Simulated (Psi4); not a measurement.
**GaH2OF (SMILES [OH][GaH][F]) at DSD-PBEP86/cc-pVDZ (density fitting for correlation)**

Aim: the vertical ionisation energy of GaH2OF at DSD-PBEP86/cc-pVDZ (density fitting for correlation), from 2 runs. The job is set up through a Python script.

Program for the calculation: Psi4 1.11.

4 further runs of the same task are left out: 3 that didn't finish, 1 set aside as unsound or not needed.

## Step 1: The system as given

GaH2OF has 5 atoms, charge 0, and is taken as a singlet. SMILES: `[OH][GaH][F]`. The coordinates come from a PBE0-D4/def2-TZVP relaxation. This is one conformer, not always the lowest.

Bond lengths: O1–Ga2 1.771 Å, Ga2–F3 1.746 Å, O1–H4 0.959 Å, Ga2–H5 1.545 Å. Angles: O1–Ga2–F3 111.1°, O1–Ga2–H5 128.8°, F3–Ga2–H5 120.0°, Ga2–O1–H4 114.5°.

## Step 2: The energy at DSD-PBEP86/cc-pVDZ (density fitting for correlation)

Contents of calc.py:

```python
import psi4

psi4.set_memory('2200 MB')
psi4.set_num_threads(1)
psi4.core.set_output_file('fgah2o.out', False)

m = psi4.geometry("""
0 1
O     -1.130400    -0.588700    -0.283800
Ga     0.383700     0.280500     0.015600
F      0.438300     1.777800    -0.881200
H     -1.210600    -1.420700     0.187200
H      1.569000    -0.122600     0.920900
symmetry c1
no_reorient
no_com
""")

options = {'puream': True, 'e_convergence': 1e-09, 'd_convergence': 1e-08, 'scf_type': 'pk', 'dft_radial_points': 99, 'dft_spherical_points': 590, 'num_frozen_docc': 11}
psi4.set_options(options)

energy_value, wavefunction = psi4.energy("dsd-pbep86/cc-pVDZ", return_wfn=True)
print(f'total energy {energy_value:.8f} hartree = {energy_value * 27.211386:.5f} eV')
```

Command:

```console
$ python calc.py
```

fgah2o.out:

```text
[...]
  Running in c1 symmetry.
[...]
  Nuclear repulsion =  198.339104248547613
[...]
  Multiplicity = 1
[...]
  Nalpha       = 25
  Nbeta        = 25
[...]
    Number of basis functions: 65
[...]
   @RKS iter   1: -2099.24711060435857   -4.21597e+00   1.49307e-02 ADIIS/DIIS
[...]
   @RKS iter  11: -2099.74482376117794   -1.31877e-11   5.25655e-09 DIIS
[...]
    Orbital Energies [Eh]
    ---------------------
    Doubly Occupied:
       1A   -376.711294     2A    -47.459855     3A    -41.931758
       4A    -41.927966     5A    -41.927582     6A    -25.681419
       7A    -20.065296     8A     -6.148198     9A     -4.309462
      10A     -4.302792    11A     -4.301490    12A     -1.385921
      13A     -1.221199    14A     -1.129701    15A     -1.127793
      16A     -1.126650    17A     -1.121823    18A     -1.106412
      19A     -0.630901    20A     -0.564550    21A     -0.518554
      22A     -0.516515    23A     -0.499849    24A     -0.440449
      25A     -0.431019
[...]
  @RKS Final Energy: -2099.74482376117794
   => Energetics <=
    Nuclear Repulsion Energy =            198.3391042485476135
    One-Electron Energy =               -3324.0342510527170816
    Two-Electron Energy =                1052.8792178181981853
    DFT Exchange-Correlation Energy =     -26.9288947752067180
    Empirical Dispersion Energy =           0.0000000000000000
    VV10 Nonlocal Energy =                  0.0000000000000000
    Total Energy =                      -2099.7448237611779405
[...]
 Multipole Moments:
 ------------------------------------------------------------------------------------
     Multipole            Electronic (a.u.)      Nuclear  (a.u.)        Total (a.u.)
 ------------------------------------------------------------------------------------
 L = 1.  Multiply by 2.5417464519 to convert [e a0] to [Debye]
 Dipole X            :        -13.1041428           13.5202345            0.4160917
 Dipole Y            :        -35.9295679           34.8518410           -1.0777269
 Dipole Z            :         17.1671121          -16.2695971            0.8975150
 Magnitude           :                                                    1.4629288
[...]
```

The script printed:

```text
total energy -2099.99011944 hartree = -57143.64174 eV
```

Wall time 21 s (1 thread of AMD EPYC 7R43 (Zen 3), shared host); peak memory 0.89 GiB.

## Step 3: The doublet cation, same level

Contents of fgah2o.xyz:

```xyz
5
FGaH2O
O     -1.130400    -0.588700    -0.283800
Ga     0.383700     0.280500     0.015600
F      0.438300     1.777800    -0.881200
H     -1.210600    -1.420700     0.187200
H      1.569000    -0.122600     0.920900
```

Contents of job.py:

```python
import psi4

psi4.set_memory(2200000000)
psi4.set_num_threads(1)
psi4.set_output_file('psi4.out', False)

with open('fgah2o.xyz') as f:
    atoms = ''.join(f.readlines()[2:])
geom = psi4.geometry('1 2\n' + atoms + 'symmetry c1\nno_reorient\nno_com')

psi4.set_options({
    'basis': 'cc-pVDZ',
    'reference': 'uks',
    'puream': True,
    'e_convergence': 1e-09,
    'd_convergence': 1e-08,
    'scf_type': 'pk',
    'dft_radial_points': 99,
    'dft_spherical_points': 590,
    'num_frozen_docc': 11,
    'maxiter': 100,
})

energy_value, wavefunction = psi4.energy('dsd-pbep86', return_wfn=True)
print('E =', round(energy_value, 9))
```

Command:

```console
$ python job.py
```

psi4.out:

```text
[...]
  Running in c1 symmetry.
[...]
  Nuclear repulsion =  198.339104248547613
[...]
  Multiplicity = 2
[...]
  Nalpha       = 25
  Nbeta        = 24
[...]
    Number of basis functions: 65
[...]
   @UKS iter   1: -2098.80797858056440   -3.77684e+00   1.56627e-02 DIIS/ADIIS
[...]
   @UKS iter  18: -2099.33355904873224   -6.41194e-11   8.51319e-09 DIIS
[...]
   @S^2 Observed:                7.542258546E-01
[...]
    Orbital Energies [Eh]
    ---------------------
    Alpha Occupied:
       1A   -376.980667     2A    -47.729344     3A    -42.201030
       4A    -42.197763     5A    -42.196545     6A    -25.896629
       7A    -20.547019     8A     -6.418099     9A     -4.578119
      10A     -4.574747    11A     -4.568869    12A     -1.696261
      13A     -1.597173    14A     -1.401149    15A     -1.400196
      16A     -1.393576    17A     -1.393420    18A     -1.384138
      19A     -1.044729    20A     -0.980967    21A     -0.926131
      22A     -0.779675    23A     -0.725881    24A     -0.722659
      25A     -0.677462
    Alpha Virtual:
[...]
  @UKS Final Energy: -2099.33355904873224
   => Energetics <=
    Nuclear Repulsion Energy =            198.3391042485476135
    One-Electron Energy =               -3309.6654110817585206
    Two-Electron Energy =                1038.8148590240957674
    DFT Exchange-Correlation Energy =     -26.8221112396171506
    Empirical Dispersion Energy =           0.0000000000000000
    VV10 Nonlocal Energy =                  0.0000000000000000
    Total Energy =                      -2099.3335590487322406
[...]
 Multipole Moments:
 ------------------------------------------------------------------------------------
     Multipole            Electronic (a.u.)      Nuclear  (a.u.)        Total (a.u.)
 ------------------------------------------------------------------------------------
 L = 1.  Multiply by 2.5417464519 to convert [e a0] to [Debye]
 Dipole X            :        -14.2455289           13.5202345           -0.7252943
 Dipole Y            :        -36.6693030           34.8518410           -1.8174621
 Dipole Z            :         16.9503983          -16.2695971            0.6808012
 Magnitude           :                                                    2.0718857
[...]
```

The script printed:

```text
E = -2099.550215888
```

Run time: 30 s. Hardware: 1 thread of AMD EPYC 7R43 (Zen 3), shared host; peak memory 0.89 GiB.

## Step 4: Results

At DSD-PBEP86/cc-pVDZ (density fitting for correlation), 11 core orbitals frozen:

```
                                                                quantity           value
                                            singlet GaH2OF: total energy  -2099.99012 Eh
                       singlet GaH2OF: HOMO energy (SCF part's orbitals)       -11.73 eV
                       singlet GaH2OF: LUMO energy (SCF part's orbitals)         0.83 eV
                     singlet GaH2OF: HOMO–LUMO gap (SCF part's orbitals)        12.56 eV
                                            doublet cation: total energy  -2099.55022 Eh
doublet cation: HOMO energy (SCF part's orbitals) (highest over α and β)       -18.42 eV
 doublet cation: LUMO energy (SCF part's orbitals) (lowest over α and β)       -10.78 eV
                                                    doublet cation: ⟨S²⟩           0.754
                      vertical ionisation energy (to the doublet cation)       11.970 eV
```

The vertical ionisation energy comes to 11.97 eV (1155 kJ/mol). −ε(HOMO) before ionisation, 11.73 eV, is 0.24 eV below this ionisation energy.
